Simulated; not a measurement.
Debugging a single point in a Gaussian basis of CH₆B₂OSSi, SMILES OC1(S)BB1[SiH3] (unnamed code's Python interface).

Run as a notebook:

```python
from pathlib import Path

import dft as az
import numpy as np
```

```python
geometry_ang = [
    ('O', [-1.7218, -1.2395, 0.0763]),
    ('C', [-0.7563, -0.5791, 0.7964]),
    ('S', [0.125, -1.613, 1.9655]),
    ('B', [-1.0473, 0.8407, 1.3045]),
    ('B', [0.0536, 0.4964, 0.0282]),
    ('Si', [1.2074, 1.0876, -1.4031]),
    ('H', [-1.3002, -1.8974, -0.4707]),
    ('H', [0.7687, -2.3789, 0.951]),
    ('H', [-1.7581, 1.5767, 2.0221]),
    ('H', [1.7364, 2.4142, -1.0852]),
    ('H', [0.4282, 1.1069, -2.6332]),
    ('H', [2.3414, 0.1302, -1.5179]),
]
mol = az.Crystal.molecule()
for symbol, xyz in geometry_ang:
    mol = mol.atom(symbol, xyz)
```

```python
calc = (
    mol.calculation()
    .basis(gaussian='def2-SVP')  # atom-centred Gaussian functions
    .functional('PBE0')
    .spin('collinear', total=4)
    .forces()
    .orbitals()
)
res = calc.run(threads=1, pin='off', runs_dir='runs')
report = res.report
```

```python
report['mean_field']['state']['spin_squared']
```

    6.013492550991412

```python
report['positions_ang']
```

    [[-1.7218, -1.2395, 0.0763], [-0.7563, -0.5791, 0.7964], [0.125, -1.613, 1.9655],
     [-1.0473, 0.8407, 1.3045], [0.0536, 0.4964, 0.0282], [1.2074, 1.0876, -1.4031],
     [-1.3002, -1.8974, -0.4707], [0.7687, -2.3789, 0.951], [-1.7581, 1.5767, 2.0221],
     [1.7364, 2.4142, -1.0852], [0.4282, 1.1069, -2.6332], [2.3414, 0.1302, -1.5179]]

```python
print('reference energy %16.6f eV' % report['reference_energy_ev'])
print('total energy     %16.6f eV' % report['free_energy_ev'])
print('occupied orbitals outside the frozen core (up, down):', report['n_occupied'], ' frozen:', report['n_frozen'], ' virtual:', report['n_virtual'])
```

    reference energy    -23217.094494 eV
    total energy        -23217.094494 eV
    occupied orbitals outside the frozen core (up, down): [32, 28]  frozen: 0  virtual: [90, 94]

```python
symbols = [site.symbol for site in mol.cartesian_sites]
forces = np.array(report['forces_ev_ang'])
print('largest force', round(float(np.linalg.norm(forces, axis=1).max()), 4), 'eV/A, rms', round(float(np.sqrt((forces ** 2).mean())), 4))
```

    largest force 3.7801 eV/A, rms 1.0326

```python
charges = report['charge_distribution']
dipole = np.array(charges['dipole_moment_e_ang']) * 4.803205
print('dipole (D): {:.3f} {:.3f} {:.3f}, length {:.3f}'.format(*dipole, np.linalg.norm(dipole)))
print('atom  Mulliken   Lowdin')
for symbol, m, l in zip(symbols, charges['mulliken_charges_e'], charges['lowdin_charges_e']):
    print(f'{symbol:4s} {m:9.3f} {l:8.3f}')
```

    dipole (D): 0.571 -3.444 -0.798, length 3.581
    atom  Mulliken   Lowdin
    O       -0.176    0.246
    C        0.024   -0.123
    S        0.092    0.438
    B       -0.193   -0.322
    B       -0.105   -0.447
    Si       0.205    0.353
    H        0.190   -0.010
    H        0.076   -0.009
    H        0.053    0.045
    H       -0.046   -0.047
    H       -0.056   -0.067
    H       -0.065   -0.057

```python
lines = Path(report['orbitals_path']).read_text().splitlines()
field_of = lambda key: [line.split('=')[1].strip() for line in lines if line.startswith(key)]
orbitals = [(27.211386 * float(e), s, float(n)) for e, s, n in zip(field_of('Ene='), field_of('Spin='), field_of('Occup='))]
homo = max(e for e, _, n in orbitals if n > 0.5)
lumo = min(e for e, _, n in orbitals if n < 0.5)
for e, spin, n in sorted(orbitals):
    if homo - 6 < e < lumo + 5:
        print(f'{spin:6s} {e:10.3f} eV  occupation {n:.0f}')
```

    Alpha      -8.968 eV  occupation 1
    Alpha      -8.498 eV  occupation 1
    Beta       -8.139 eV  occupation 1
    Alpha      -7.709 eV  occupation 1
    Alpha      -6.437 eV  occupation 1
    Beta       -5.491 eV  occupation 0
    Beta       -3.504 eV  occupation 0
    Alpha      -3.182 eV  occupation 1
    Beta       -2.079 eV  occupation 0
    Alpha      -0.721 eV  occupation 0

No error stopped it. What is wrong with the input all the same?

The fault: the spin state is higher than the ground state's. Mended:

```diff
--- before
+++ after
@@
     .functional('PBE0')
-    .spin('collinear', total=4)
     .forces()
```

Notebook, run cell by cell (the value of a cell's last expression is shown):

(earlier cells as before)

In [3]:
```python
calc = (
    mol.calculation()
    .basis(gaussian='def2-SVP')  # atom-centred Gaussian functions
    .functional('PBE0')
    .forces()
    .orbitals()
)
res = calc.run(threads=1, pin='off', runs_dir='runs')
report = res.report
```

In [4]:
```python
report['mean_field']['state']['spin_squared']
```
Out [4]:
```text
-1.7763568394002505e-14
```

In [5]:
```python
report['positions_ang']
```
Out [5]:
```text
[[-1.7218, -1.2395, 0.0763], [-0.7563, -0.5791, 0.7964], [0.125, -1.613, 1.9655],
 [-1.0473, 0.8407, 1.3045], [0.0536, 0.4964, 0.0282], [1.2074, 1.0876, -1.4031],
 [-1.3002, -1.8974, -0.4707], [0.7687, -2.3789, 0.951], [-1.7581, 1.5767, 2.0221],
 [1.7364, 2.4142, -1.0852], [0.4282, 1.1069, -2.6332], [2.3414, 0.1302, -1.5179]]
```

In [6]:
```python
print('reference energy %16.6f eV' % report['reference_energy_ev'])
print('total energy     %16.6f eV' % report['free_energy_ev'])
print('occupied orbitals outside the frozen core (up, down):', report['n_occupied'], ' frozen:', report['n_frozen'], ' virtual:', report['n_virtual'])
```
```text
reference energy    -23221.518712 eV
total energy        -23221.518712 eV
occupied orbitals outside the frozen core (up, down): [30, 30]  frozen: 0  virtual: [92, 92]
```

In [7]:
```python
symbols = [site.symbol for site in mol.cartesian_sites]
forces = np.array(report['forces_ev_ang'])
print('largest force', round(float(np.linalg.norm(forces, axis=1).max()), 4), 'eV/A, rms', round(float(np.sqrt((forces ** 2).mean())), 4))
```
```text
largest force 1.5414 eV/A, rms 0.6577
```

In [8]:
```python
charges = report['charge_distribution']
dipole = np.array(charges['dipole_moment_e_ang']) * 4.803205
print('dipole (D): {:.3f} {:.3f} {:.3f}, length {:.3f}'.format(*dipole, np.linalg.norm(dipole)))
print('atom  Mulliken   Lowdin')
for symbol, m, l in zip(symbols, charges['mulliken_charges_e'], charges['lowdin_charges_e']):
    print(f'{symbol:4s} {m:9.3f} {l:8.3f}')
```
```text
dipole (D): 0.783 -1.453 -0.849, length 1.856
atom  Mulliken   Lowdin
O       -0.251    0.186
C       -0.055   -0.285
S       -0.003    0.392
B        0.052   -0.100
B       -0.027   -0.358
Si       0.173    0.334
H        0.167   -0.030
H        0.082   -0.006
H        0.016    0.017
H       -0.046   -0.053
H       -0.047   -0.041
H       -0.061   -0.055
```

In [9]:
```python
lines = Path(report['orbitals_path']).read_text().splitlines()
field_of = lambda key: [line.split('=')[1].strip() for line in lines if line.startswith(key)]
orbitals = [(27.211386 * float(e), s, float(n)) for e, s, n in zip(field_of('Ene='), field_of('Spin='), field_of('Occup='))]
homo = max(e for e, _, n in orbitals if n > 0.5)
lumo = min(e for e, _, n in orbitals if n < 0.5)
for e, spin, n in sorted(orbitals):
    if homo - 6 < e < lumo + 5:
        print(f'{spin:6s} {e:10.3f} eV  occupation {n:.0f}')
```
```text
Alpha     -11.632 eV  occupation 2
Alpha     -10.686 eV  occupation 2
Alpha     -10.150 eV  occupation 2
Alpha     -10.000 eV  occupation 2
Alpha      -9.916 eV  occupation 2
Alpha      -9.454 eV  occupation 2
Alpha      -7.937 eV  occupation 2
Alpha      -7.215 eV  occupation 2
Alpha      -6.365 eV  occupation 2
Alpha      -3.479 eV  occupation 0
Alpha      -0.657 eV  occupation 0
Alpha       0.062 eV  occupation 0
Alpha       1.287 eV  occupation 0
```

Reading the output:
- Total energies depend on the basis set; only differences at equal settings carry meaning.
- The geometry is a force-field or estimated start, not a minimum of this method, and the basis set is short of its limit.
- The Löwdin charges here are taken after orthogonalising the functions within each atom; they differ from plain Löwdin charges, and their signs can be unphysical.
- Alpha marks a spatial orbital of a restricted run, filled by both spins.
- Levels such as HOMO and LUMO are orbital energies: with these approximate functionals they aren't the ionisation energy and electron affinity, and their gap isn't the fundamental gap.
- Wall time of the script: 4.5 s on 1 thread of Intel(R) Xeon(R) 6975P-C (Granite Rapids), on a shared host, peak memory 0.35 GiB.
